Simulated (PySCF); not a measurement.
# Solver options tried on RaCl

The same problem is solved with other solver options, one edit a run.

Computed with PySCF 2.14.0. Level: each script names its method and basis.

4 further runs of the same task are left out: 1 for a known fault of the program, 3 that didn't finish.

**1. The starting structure**

RaCl: 2 atoms, charge 0, spin multiplicity 2.

Bond lengths: Ra1–Cl2 2.641 Å.

**2. The run that the others are compared with**

Contents of input.py:

```python
from pyscf import gto, scf, tdscf

mol = gto.M(
    atom='Ra 0 0 0; Cl 0 0 2.641',
    basis='crenbl',
    ecp={'Ra': 'crenbl', 'Cl': 'crenbl'},
    charge=0,
    spin=1,
    verbose=4,
)
mf = scf.UHF(mol)
mf.kernel()
td = tdscf.TDHF(mf)
td.nstates = 3
td.kernel()
td.analyze(verbose=3)
mf.dip_moment()
print('orbital energies (hartree):', [e[max(0, n-3):n+3].round(4) for e, n in zip(mf.mo_energy, mol.nelec)])
```

Started as:

```
OMP_NUM_THREADS=1 python input.py
```

Its log is not repeated here.

It gives: E(SCF) = -38.552387 Eh, 11 cycles, ⟨S²⟩ = 0.751, μ = 4.97 D, excitations 1.45, 1.45, 1.67 eV.

The bond length is a typed value, not an optimised one.

**3. Smearing width 0.2 hartree**

Edit 1 changes smearing width: none → 0.2 hartree; step after the SCF: tddft → none.

input.py, as its differences from that of step 2:

```diff
@@ -1,2 +1,2 @@
-from pyscf import gto, scf, tdscf
+from pyscf import gto, scf
 
@@ -11,7 +11,4 @@
 mf = scf.UHF(mol)
+mf = scf.addons.smearing_(mf, sigma=0.2, method='fermi')
 mf.kernel()
-td = tdscf.TDHF(mf)
-td.nstates = 3
-td.kernel()
-td.analyze(verbose=3)
 mf.dip_moment()
```

Started as:

```
OMP_NUM_THREADS=1 python input.py
```

What it wrote:

```text
PySCF version 2.14.0

[INPUT] verbose = 4
[INPUT] num. atoms = 2
[INPUT] num. electrons = 17
[INPUT] charge = 0
[INPUT] spin (= nelec alpha-beta = 2S) = 1
[INPUT] symmetry False subgroup None
[INPUT] Mole.unit = angstrom
[INPUT] Symbol           X                Y                Z      unit          X                Y                Z       unit  Magmom
[INPUT]  1 Ra     0.000000000000   0.000000000000   0.000000000000 AA    0.000000000000   0.000000000000   0.000000000000 Bohr   0.0
[INPUT]  2 Cl     0.000000000000   0.000000000000   2.641000000000 AA    0.000000000000   0.000000000000   4.990766694976 Bohr   0.0

nuclear repulsion = 14.0259010845892
number of shells = 22
number of NR pGTOs = 56
number of NR cGTOs = 56
basis = crenbl
ecp = {'Ra': 'crenbl', 'Cl': 'crenbl'}

******** <class 'pyscf.scf.smearing.SmearingUHF'> ********
method = SmearingUHF
initial guess = minao
damping factor = 0
level_shift factor = 0
DIIS = <class 'pyscf.scf.diis.CDIIS'>
diis_start_cycle = 1
diis_space = 8
diis_damp = 0
SCF conv_tol = 1e-09
SCF conv_tol_grad = None
SCF max_cycles = 50
direct_scf = True
direct_scf_tol = 1e-13
number electrons alpha = 9  beta = 8
Set gradient conv threshold to 3.16228e-05
init E= -9.25697946837186
    sigma = 0.2  Optimized mu = -0.446512599091  entropy = 17.11854286
    Total E(T) = -36.47249546589  Free energy = -39.8962040378816  E0 = -38.1843497518858
cycle= 1 E= -36.47249546589  delta_E= -27.2  |g|= 0.946  |ddm|= 17.5
    sigma = 0.2  Optimized mu = -0.472676349506  entropy = 13.8035645546
    Total E(T) = -37.042504046081  Free energy = -39.8032169570025  E0 = -38.4228605015418
cycle= 2 E= -37.042504046081  delta_E= -0.57  |g|= 1.18  |ddm|=   10
    sigma = 0.2  Optimized mu = -0.409665408557  entropy = 16.9743541458
    Total E(T) = -36.6314258306182  Free energy = -40.026296659772  E0 = -38.3288612451951
cycle= 3 E= -36.6314258306182  delta_E= 0.411  |g|= 0.467  |ddm|= 5.78
    sigma = 0.2  Optimized mu = -0.431429234976  entropy = 15.8134812397
    Total E(T) = -36.9479095935327  Free energy = -40.110605841482  E0 = -38.5292577175074
cycle= 4 E= -36.9479095935327  delta_E= -0.316  |g|= 0.0781  |ddm|= 2.66
    sigma = 0.2  Optimized mu = -0.430347520276  entropy = 15.9239760284
    Total E(T) = -36.9277108114301  Free energy = -40.1125060171181  E0 = -38.5201084142741
cycle= 5 E= -36.9277108114301  delta_E= 0.0202  |g|= 0.00461  |ddm|= 0.242
    sigma = 0.2  Optimized mu = -0.42932226727  entropy = 15.9389758499
    Total E(T) = -36.9247154835297  Free energy = -40.1125106535135  E0 = -38.5186130685216
cycle= 6 E= -36.9247154835297  delta_E= 0.003  |g|= 0.00151  |ddm|= 0.0197
    sigma = 0.2  Optimized mu = -0.429560342924  entropy = 15.9343261735
    Total E(T) = -36.9256460618398  Free energy = -40.112511296546  E0 = -38.5190786791929
cycle= 7 E= -36.9256460618398  delta_E= -0.000931  |g|= 0.000246  |ddm|= 0.00708
    sigma = 0.2  Optimized mu = -0.429562825387  entropy = 15.9339534322
    Total E(T) = -36.9257206304948  Free energy = -40.1125113169295  E0 = -38.5191159737121
cycle= 8 E= -36.9257206304948  delta_E= -7.46e-05  |g|= 2.72e-05  |ddm|= 0.00113
    sigma = 0.2  Optimized mu = -0.42956177814  entropy = 15.9340162561
    Total E(T) = -36.9257080666454  Free energy = -40.1125113178644  E0 = -38.5191096922549
cycle= 9 E= -36.9257080666454  delta_E= 1.26e-05  |g|= 3.27e-06  |ddm|= 0.000147
    sigma = 0.2  Optimized mu = -0.429561693657  entropy = 15.9340155203
    Total E(T) = -36.9257082138381  Free energy = -40.1125113178997  E0 = -38.5191097658689
cycle= 10 E= -36.9257082138381  delta_E= -1.47e-07  |g|= 7.68e-07  |ddm|= 1.46e-05
    sigma = 0.2  Optimized mu = -0.429561659198  entropy = 15.9340178525
    Total E(T) = -36.9257077474074  Free energy = -40.1125113179  E0 = -38.5191095326537
cycle= 11 E= -36.9257077474074  delta_E= 4.66e-07  |g|= 4.62e-07  |ddm|= 5.75e-06
    sigma = 0.2  Optimized mu = -0.429561663293  entropy = 15.9340170795
    Total E(T) = -36.9257079019923  Free energy = -40.1125113179  E0 = -38.5191096099461
cycle= 12 E= -36.9257079019923  delta_E= -1.55e-07  |g|= 2.71e-08  |ddm|= 1.97e-06
    sigma = 0.2  Optimized mu = -0.429561659941  entropy = 15.9340172301
    Total E(T) = -36.9257078718744  Free energy = -40.1125113178999  E0 = -38.5191095948871
cycle= 13 E= -36.9257078718744  delta_E= 3.01e-08  |g|= 4.96e-08  |ddm|= 3.09e-07
    sigma = 0.2  Optimized mu = -0.429561659829  entropy = 15.9340171801
    Total E(T) = -36.9257078818725  Free energy = -40.1125113178998  E0 = -38.5191095998862
cycle= 14 E= -36.9257078818725  delta_E= -1e-08  |g|= 2.91e-08  |ddm|= 1.18e-07
    sigma = 0.2  Optimized mu = -0.429561663559  entropy = 15.9340171359
    Total E(T) = -36.9257078907216  Free energy = -40.1125113179001  E0 = -38.5191096043108
cycle= 15 E= -36.9257078907216  delta_E= -8.85e-09  |g|= 1.77e-08  |ddm|= 6.8e-08
    sigma = 0.2  Optimized mu = -0.429561665665  entropy = 15.9340171025
    Total E(T) = -36.9257078974085  Free energy = -40.1125113179  E0 = -38.5191096076543
cycle= 16 E= -36.9257078974085  delta_E= -6.69e-09  |g|= 1.29e-08  |ddm|= 7.02e-08
    sigma = 0.2  Optimized mu = -0.429561665421  entropy = 15.9340171024
    Total E(T) = -36.9257078974171  Free energy = -40.1125113179002  E0 = -38.5191096076586
cycle= 17 E= -36.9257078974171  delta_E= -8.6e-12  |g|= 9.53e-09  |ddm|= 1.14e-08
    sigma = 0.2  Optimized mu = -0.429561663454  entropy = 15.9340171226
    Total E(T) = -36.9257078933895  Free energy = -40.1125113179  E0 = -38.5191096056447
Extra cycle  E= -36.9257078933895  delta_E= 4.03e-09  |g|= 7.46e-09  |ddm|= 3.75e-08
converged SCF energy = -36.9257078933895  <S^2> = 7.531753e-13  2S+1 = 1
Dipole moment(X, Y, Z, Debye): -0.00000, -0.00000,  6.85290
orbital energies (hartree): [array([-0.6417, -0.6235, -0.0828, -0.0103, -0.0103, -0.0102]), array([-0.6417, -0.6417, -0.6235, -0.0828, -0.0103, -0.0103])]
```

It took 0.71 s on 1 thread of Intel Xeon 6975P-C, shared host.

The smearing width (0.2 hartree) was meant as a poor choice, so the numbers below may not describe RaCl as the base run means it. Result: E(SCF) = -36.925708 Eh, ⟨S²⟩ = 0.000, μ = 6.85 D (reversed against the base).

Smearing with one chemical potential does not keep the typed spin. The energy is that at the smeared occupations, without the entropy term. Smearing with one chemical potential need not keep the typed spin, and ⟨S²⟩ has no meaning at fractional occupations. Both spins end with the same levels: the smearing has lost the typed open shell.

**4. Point-group symmetry on**

Edit 2 changes point-group symmetry: off → on.

input.py, as its differences from that of step 2:

```diff
@@ -8,2 +8,3 @@
     spin=1,
+    symmetry=True,
     verbose=4,
```

Started as:

```
OMP_NUM_THREADS=1 python input.py
```

What it wrote:

```text
[lines on the frontier levels of each cycle are left out]
[... 7 set-up lines left out, the same as in an earlier log ...]
[INPUT] symmetry True subgroup None
[... 6 set-up lines left out, the same as in an earlier log ...]
point group symmetry = Coov
symmetry origin: [0.         0.         0.80802889]
symmetry axis x: [1. 0. 0.]
symmetry axis y: [0. 1. 0.]
symmetry axis z: [0. 0. 1.]
num. orbitals of irrep A1 = 22
num. orbitals of irrep E1x = 13
num. orbitals of irrep E1y = 13
num. orbitals of irrep E2x = 4
num. orbitals of irrep E2y = 4
[... 6 set-up lines left out, the same as in an earlier log ...]
******** <class 'pyscf.scf.uhf_symm.SymAdaptedUHF'> ********
method = SymAdaptedUHF
[... 13 set-up lines left out, the same as in an earlier log ...]
Freeze 0 electrons in irreps []
    17 free electrons in irreps A1 E1x E1y E2x E2y
[... 1 set-up line left out, the same as in an earlier log ...]
init E= -9.25697946837186

cycle= 1 E= -38.4987116750711  delta_E= -29.2  |g|= 0.579  |ddm|= 26.1
cycle= 2 E= -38.5488553694175  delta_E= -0.0501  |g|= 0.0672  |ddm|= 6.86
cycle= 3 E= -38.5517047473793  delta_E= -0.00285  |g|= 0.0219  |ddm|= 2.32
cycle= 4 E= -38.552200705287  delta_E= -0.000496  |g|= 0.00521  |ddm|= 0.452
cycle= 5 E= -38.5523389775134  delta_E= -0.000138  |g|= 0.00204  |ddm|= 0.476
cycle= 6 E= -38.5523755946161  delta_E= -3.66e-05  |g|= 0.000963  |ddm|= 0.129
cycle= 7 E= -38.5523863080343  delta_E= -1.07e-05  |g|= 0.00032  |ddm|= 0.0369
cycle= 8 E= -38.5523873341646  delta_E= -1.03e-06  |g|= 0.000101  |ddm|= 0.0112
cycle= 9 E= -38.552387388197  delta_E= -5.4e-08  |g|= 2.86e-05  |ddm|= 0.00391
cycle= 10 E= -38.5523873897766  delta_E= -1.58e-09  |g|= 6.7e-06  |ddm|= 0.000694
cycle= 11 E= -38.5523873898967  delta_E= -1.2e-10  |g|= 2.11e-06  |ddm|= 0.000224
Extra cycle  E= -38.552387389905  delta_E= -8.28e-12  |g|= 1.19e-06  |ddm|= 2.51e-05
converged SCF energy = -38.552387389905  <S^2> = 0.75098359  2S+1 = 2.0009833

******** <class 'pyscf.tdscf.uhf.TDHF'> for <class 'pyscf.scf.uhf_symm.SymAdaptedUHF'> ********
nstates = 3
deg_eia_thresh = 1.000e-03
wfnsym = None
conv_tol = 1e-05
eigh lindep = 1e-12
eigh level_shift = 0
eigh max_cycle = 100

Excitation energies (eV)
[1.44956589 1.44956589 1.67169359]

** Excitation energies and oscillator strengths **
Excited State   1:  E1y      1.44957 eV    855.32 nm  f=0.3249
Excited State   2:  E1x      1.44957 eV    855.32 nm  f=0.3249
Excited State   3:  ???      1.67169 eV    741.67 nm  f=0.2030
Dipole moment(X, Y, Z, Debye):  0.00000,  0.00000, -4.96561
orbital energies (hartree): [array([-0.4059, -0.4052, -0.1758,  0.0013,  0.0013,  0.0173]), array([-0.4064, -0.4064, -0.4036, -0.0048,  0.0259,  0.0259])]
```

Run time: 5.7 s. Hardware: 1 thread of Intel Xeon 6975P-C, shared host.

This run: E(SCF) = -38.552387 Eh (no change), 11 cycles, ⟨S²⟩ = 0.751, μ = 4.97 D, excitations 1.45, 1.45, 1.67 eV.

The absorption lines that the run found.

```json
{"excitation energy (eV)": "1.45", "relative intensity": "100"}
{"excitation energy (eV)": "1.67", "relative intensity": "31"}
```

**5. DIIS space 20**

Edit 3 changes DIIS space: default → 20.

input.py, as its differences from that of step 2:

```diff
@@ -11,2 +11,3 @@
 mf = scf.UHF(mol)
+mf.diis_space = 20
 mf.kernel()
```

Started as:

```
OMP_NUM_THREADS=1 python input.py
```

What it wrote:

```text
[... 20 set-up lines left out, the same as in an earlier log ...]
******** <class 'pyscf.scf.uhf.UHF'> ********
method = UHF
[... 5 set-up lines left out, the same as in an earlier log ...]
diis_space = 20
[... 8 set-up lines left out, the same as in an earlier log ...]
init E= -9.25697946837186
[... the frontier-level lines of each cycle are left out ...]

cycle= 1 E= -38.4987116750711  delta_E= -29.2  |g|= 0.579  |ddm|= 26.1
cycle= 2 E= -38.5488553694174  delta_E= -0.0501  |g|= 0.0672  |ddm|= 6.86
cycle= 3 E= -38.5517047473792  delta_E= -0.00285  |g|= 0.0219  |ddm|= 2.32
cycle= 4 E= -38.5522007052869  delta_E= -0.000496  |g|= 0.00521  |ddm|= 0.452
cycle= 5 E= -38.5523389775133  delta_E= -0.000138  |g|= 0.00204  |ddm|= 0.476
cycle= 6 E= -38.5523755946161  delta_E= -3.66e-05  |g|= 0.000963  |ddm|= 0.129
cycle= 7 E= -38.5523863080343  delta_E= -1.07e-05  |g|= 0.00032  |ddm|= 0.0369
cycle= 8 E= -38.5523873341647  delta_E= -1.03e-06  |g|= 0.000101  |ddm|= 0.0112
cycle= 9 E= -38.552387388197  delta_E= -5.4e-08  |g|= 2.86e-05  |ddm|= 0.00391
cycle= 10 E= -38.5523873897844  delta_E= -1.59e-09  |g|= 6.48e-06  |ddm|= 0.000703
cycle= 11 E= -38.5523873899017  delta_E= -1.17e-10  |g|= 1.7e-06  |ddm|= 0.000236
Extra cycle  E= -38.5523873899068  delta_E= -5.12e-12  |g|= 9.43e-07  |ddm|= 1.68e-05
converged SCF energy = -38.5523873899068  <S^2> = 0.75098356  2S+1 = 2.0009833

******** <class 'pyscf.tdscf.uhf.TDHF'> for <class 'pyscf.scf.uhf.UHF'> ********
nstates = 3
deg_eia_thresh = 1.000e-03
wfnsym = None
conv_tol = 1e-05
eigh lindep = 1e-12
eigh level_shift = 0
eigh max_cycle = 100

Excitation energies (eV)
[1.44956555 1.44956556 1.67169339]

** Excitation energies and oscillator strengths **
Excited State   1:      1.44957 eV    855.32 nm  f=0.3249
Excited State   2:      1.44957 eV    855.32 nm  f=0.3249
Excited State   3:      1.67169 eV    741.67 nm  f=0.2030
Dipole moment(X, Y, Z, Debye): -0.00000,  0.00000, -4.96560
orbital energies (hartree): [array([-0.4059, -0.4052, -0.1758,  0.0013,  0.0013,  0.0173]), array([-0.4064, -0.4064, -0.4036, -0.0048,  0.0259,  0.0259])]
```

Wall time 6.9 s (1 thread of Intel Xeon 6975P-C, shared host).

Outcome: E(SCF) = -38.552387 Eh (no change), 11 cycles, ⟨S²⟩ = 0.751, μ = 4.97 D, excitations 1.45, 1.45, 1.67 eV.

Spectrum from the printed roots.

excitation energy (eV) (relative intensity): 1.45 (100), 1.67 (31)

(Part 1 of 2 ends here.)
